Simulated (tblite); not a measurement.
**ZnBSiH5 (SMILES [BH2][Zn][SiH3]): a chain of runs**

Aim: the harmonic vibrations (IPEA1-xTB), then the harmonic vibrations of ZnBSiH5. The setting varied is the displacement. The job is set up through a Python script.

The calculation is run with tblite 0.8.0.

5 further runs of the same task are left out: 5 set aside as unsound or not needed.

## Step 1: The system as given

The species is ZnBSiH5 (8 atoms), meant as a singlet with charge 0. SMILES: `[BH2][Zn][SiH3]`. Geometry: optimised at IPEA1-xTB.

Bond lengths: B1–Zn2 2.172 Å, Zn2–Si3 2.410 Å, B1–H4 1.194 Å, B1–H5 1.194 Å, Si3–H6 1.445 Å, Si3–H7 1.445 Å, Si3–H8 1.445 Å. Angles: B1–Zn2–Si3 180.0°, Zn2–B1–H4 124.6°, Zn2–B1–H5 124.6°, Zn2–Si3–H6 116.5°, Zn2–Si3–H7 116.4°, Zn2–Si3–H8 116.4°, H4–B1–H5 110.8°, H6–Si3–H7 101.7°, H6–Si3–H8 101.7°, H7–Si3–H8 101.7°.

## Step 2: Vibrational wavenumbers at IPEA1-xTB (run 2)

Contents of start.xyz:

```xyz
8

B     -1.396629     1.374387    -1.760923
Zn    -0.246036     0.240777    -0.309422
Si     1.032083    -1.016161     1.301972
H     -1.511825     1.082259    -2.912750
H     -1.999909     2.374759    -1.514703
H      0.640322    -0.877733     2.685829
H      1.035917    -2.452123     1.141530
H      2.446078    -0.726174     1.368477
```

Contents of calc.py:

```python
"""IPEA1-xTB harmonic vibrations"""
import json
import numpy as np
from tblite.interface import Calculator
from tblite.interface import symbols_to_numbers
from ase.data import atomic_masses

symbols = list(map(str, np.loadtxt("start.xyz", skiprows=2, usecols=0, dtype=str, ndmin=1)))
numbers = np.array(symbols_to_numbers(symbols))
positions = np.loadtxt("start.xyz", skiprows=2, usecols=(1, 2, 3), ndmin=2) / 0.52917721

tb = Calculator("IPEA1-xTB", numbers, positions, charge=0, uhf=0)
tb.set("verbosity", 0)
tb.set("accuracy", 0.01)
sp = tb.singlepoint()
h = 0.002  # bohr
n = positions.size
H, D = np.zeros((n, n)), np.zeros((n, 3))
for a in range(n):
    g, d = [], []
    for sign in (1, -1):
        x = positions.ravel().copy()
        x[a] += sign * h
        tb.update(x.reshape(-1, 3))
        y = tb.singlepoint()
        g.append(y.get('gradient').ravel())
        d.append(y.get('dipole'))
    H[a], D[a] = (g[0] - g[1]) / (2 * h), (d[0] - d[1]) / (2 * h)
mass = np.repeat(atomic_masses[numbers], 3)
H = (H + H.T) / 2 / np.sqrt(np.outer(mass, mass))
# project out translations and rotations
com = positions - atomic_masses[numbers] @ positions / atomic_masses[numbers].sum()
T = [np.tile(v, len(numbers)) for v in np.eye(3)] + [np.cross(com, v).ravel() for v in np.eye(3)]
U, sv, _ = np.linalg.svd((np.array(T) * np.sqrt(mass)).T)
Q = U[:, (sv > 1e-3 * sv.max()).sum():]
w, V = np.linalg.eigh(Q.T @ H @ Q)
freq = np.sign(w) * np.sqrt(np.abs(w)) * 5140.487
inten = (((Q @ V).T / np.sqrt(mass)) @ D) ** 2
inten = inten.sum(axis=1) * 974.88
print(f"E = {sp.get('energy'):.8f} Eh, max gradient {np.abs(sp.get('gradient')).max():.2e} Eh/bohr")
print("mode   frequency/cm^-1   IR/(km/mol)")
for i, (v, s) in enumerate(zip(freq, inten), 1):
    print(f"{i:4d} {v:14.2f} {s:14.3f}")
zpe = freq[freq > 0].sum() / 2 / 219474.63
print(f"imaginary modes: {(freq < -10).sum()}, zero-point energy {zpe:.6f} Eh = {zpe * 627.5095:.4f} kcal/mol")
out = {k: np.asarray(sp.get(k)).tolist() for k in ("energy", "gradient", "charges", "dipole", "orbital-energies", "orbital-occupations")}
out.update(symbols=symbols, positions=(positions * 0.529177210903).tolist(), frequencies=freq.tolist(), intensities=inten.tolist(), zpe=zpe)
json.dump(out, open("results.json", "w"))
```

On the command line:

```
python calc.py
```

Standard output:

```text
E = -6.92260970 Eh, max gradient 1.40e-05 Eh/bohr
mode   frequency/cm^-1   IR/(km/mol)
   1           6.65          0.002
   2          59.71         13.059
   3          64.27         11.543
   4         344.58          0.003
   5         380.33         27.432
   6         386.06         42.061
   7         501.90         99.836
   8         546.07         10.104
   9         666.56          5.980
  10         877.36       1419.352
  11         918.19        255.809
  12         918.42        253.350
  13        1404.52        145.581
  14        2480.98        529.238
  15        2481.35        529.935
  16        2541.54        126.745
  17        3083.97        283.711
  18        3127.95        143.045
imaginary modes: 0, zero-point energy 0.047364 Eh = 29.7214 kcal/mol
```

Run time: 0.85 s. Hardware: 1 thread of Intel Xeon at 2.50GHz (Skylake/Cascade Lake), shared host.

## Step 3: The harmonic vibrations at IPEA1-xTB (run 3)

Contents of input.xyz:

```xyz
8

B     -1.396629     1.374387    -1.760923
Zn    -0.246036     0.240777    -0.309422
Si     1.032083    -1.016161     1.301972
H     -1.511825     1.082259    -2.912750
H     -1.999909     2.374759    -1.514703
H      0.640322    -0.877733     2.685829
H      1.035917    -2.452123     1.141530
H      2.446078    -0.726174     1.368477
```

Contents of job.py:

```python
"""IPEA1-xTB harmonic vibrations"""
import json
import numpy as np
from tblite.interface import Calculator
from tblite.interface import symbols_to_numbers
from ase.data import atomic_masses

symbols = list(map(str, np.loadtxt("input.xyz", skiprows=2, usecols=0, dtype=str, ndmin=1)))
numbers = np.array(symbols_to_numbers(symbols))
positions = np.loadtxt("input.xyz", skiprows=2, usecols=(1, 2, 3), ndmin=2) / 0.5291772

xtb = Calculator("IPEA1-xTB", numbers, positions, charge=0, uhf=0)
xtb.set("verbosity", 0)
xtb.set("accuracy", 0.01)
wfn = xtb.singlepoint()
h = 0.005  # bohr
n = positions.size
H, D = np.zeros((n, n)), np.zeros((n, 3))
for a in range(n):
    g, d = [], []
    for sign in (1, -1):
        x = positions.ravel().copy()
        x[a] += sign * h
        xtb.update(x.reshape(-1, 3))
        y = xtb.singlepoint()
        g.append(y.get('gradient').ravel())
        d.append(y.get('dipole'))
    H[a], D[a] = (g[0] - g[1]) / (2 * h), (d[0] - d[1]) / (2 * h)
mass = np.repeat(atomic_masses[numbers], 3)
H = (H + H.T) / 2 / np.sqrt(np.outer(mass, mass))
# project out translations and rotations
com = positions - atomic_masses[numbers] @ positions / atomic_masses[numbers].sum()
T = [np.tile(v, len(numbers)) for v in np.eye(3)] + [np.cross(com, v).ravel() for v in np.eye(3)]
U, sv, _ = np.linalg.svd((np.array(T) * np.sqrt(mass)).T)
Q = U[:, (sv > 1e-3 * sv.max()).sum():]
w, V = np.linalg.eigh(Q.T @ H @ Q)
freq = np.sign(w) * np.sqrt(np.abs(w)) * 5140.487
inten = (((Q @ V).T / np.sqrt(mass)) @ D) ** 2
inten = inten.sum(axis=1) * 974.88
print(f"E = {wfn.get('energy'):.8f} Eh, max gradient {np.abs(wfn.get('gradient')).max():.2e} Eh/bohr")
print("mode   frequency/cm^-1   IR/(km/mol)")
for i, (v, s) in enumerate(zip(freq, inten), 1):
    print(f"{i:4d} {v:14.2f} {s:14.3f}")
zpe = freq[freq > 0].sum() / 2 / 219474.63
print(f"imaginary modes: {(freq < -10).sum()}, zero-point energy {zpe:.6f} Eh = {zpe * 2625.4996:.4f} kJ/mol")
out = {k: np.asarray(wfn.get(k)).tolist() for k in ("energy", "gradient", "charges", "dipole", "orbital-energies", "orbital-occupations")}
out.update(symbols=symbols, positions=(positions * 0.529177210903).tolist(), frequencies=freq.tolist(), intensities=inten.tolist(), zpe=zpe)
json.dump(out, open("results.json", "w"))
```

On the command line:

```
python job.py
```

Standard output:

```text
E = -6.92260970 Eh, max gradient 1.40e-05 Eh/bohr
mode   frequency/cm^-1   IR/(km/mol)
   1           5.56          0.002
   2          59.71         13.059
   3          64.27         11.544
   4         344.58          0.003
   5         380.33         27.432
   6         386.07         42.061
   7         501.90         99.835
   8         546.08         10.104
   9         666.54          5.980
  10         877.36       1419.346
  11         918.19        255.809
  12         918.43        253.345
  13        1404.52        145.580
  14        2481.03        529.238
  15        2481.40        529.936
  16        2541.58        126.749
  17        3083.99        283.712
  18        3127.98        143.045
imaginary modes: 0, zero-point energy 0.047362 Eh = 124.3489 kJ/mol
```

It took 0.89 s on 1 thread of Intel Xeon at 2.50GHz (Skylake/Cascade Lake), shared host.

## Step 4: What came out

```
                                     quantity         value
               run 2, IPEA1-xTB: total energy   -6.92261 Eh
              run 2, IPEA1-xTB: dipole moment        1.31 D
                run 2, IPEA1-xTB: HOMO energy     -11.30 eV
                run 2, IPEA1-xTB: LUMO energy      -9.22 eV
              run 2, IPEA1-xTB: HOMO–LUMO gap       2.08 eV
   run 2, IPEA1-xTB: largest force on an atom    0.001 eV/Å
 run 2, IPEA1-xTB: lowest harmonic wavenumber        7 cm⁻¹
run 2, IPEA1-xTB: highest harmonic wavenumber     3128 cm⁻¹
          run 2, IPEA1-xTB: zero-point energy  124.4 kJ/mol
 run 3, IPEA1-xTB: lowest harmonic wavenumber        6 cm⁻¹
          run 3, IPEA1-xTB: zero-point energy  124.3 kJ/mol
```

**Reading.** All 18 modes (run 2, IPEA1-xTB) are real, though the softest (7 cm⁻¹) is within numerical noise. All 18 modes (run 3, IPEA1-xTB) are real, though the softest (6 cm⁻¹) is within numerical noise.
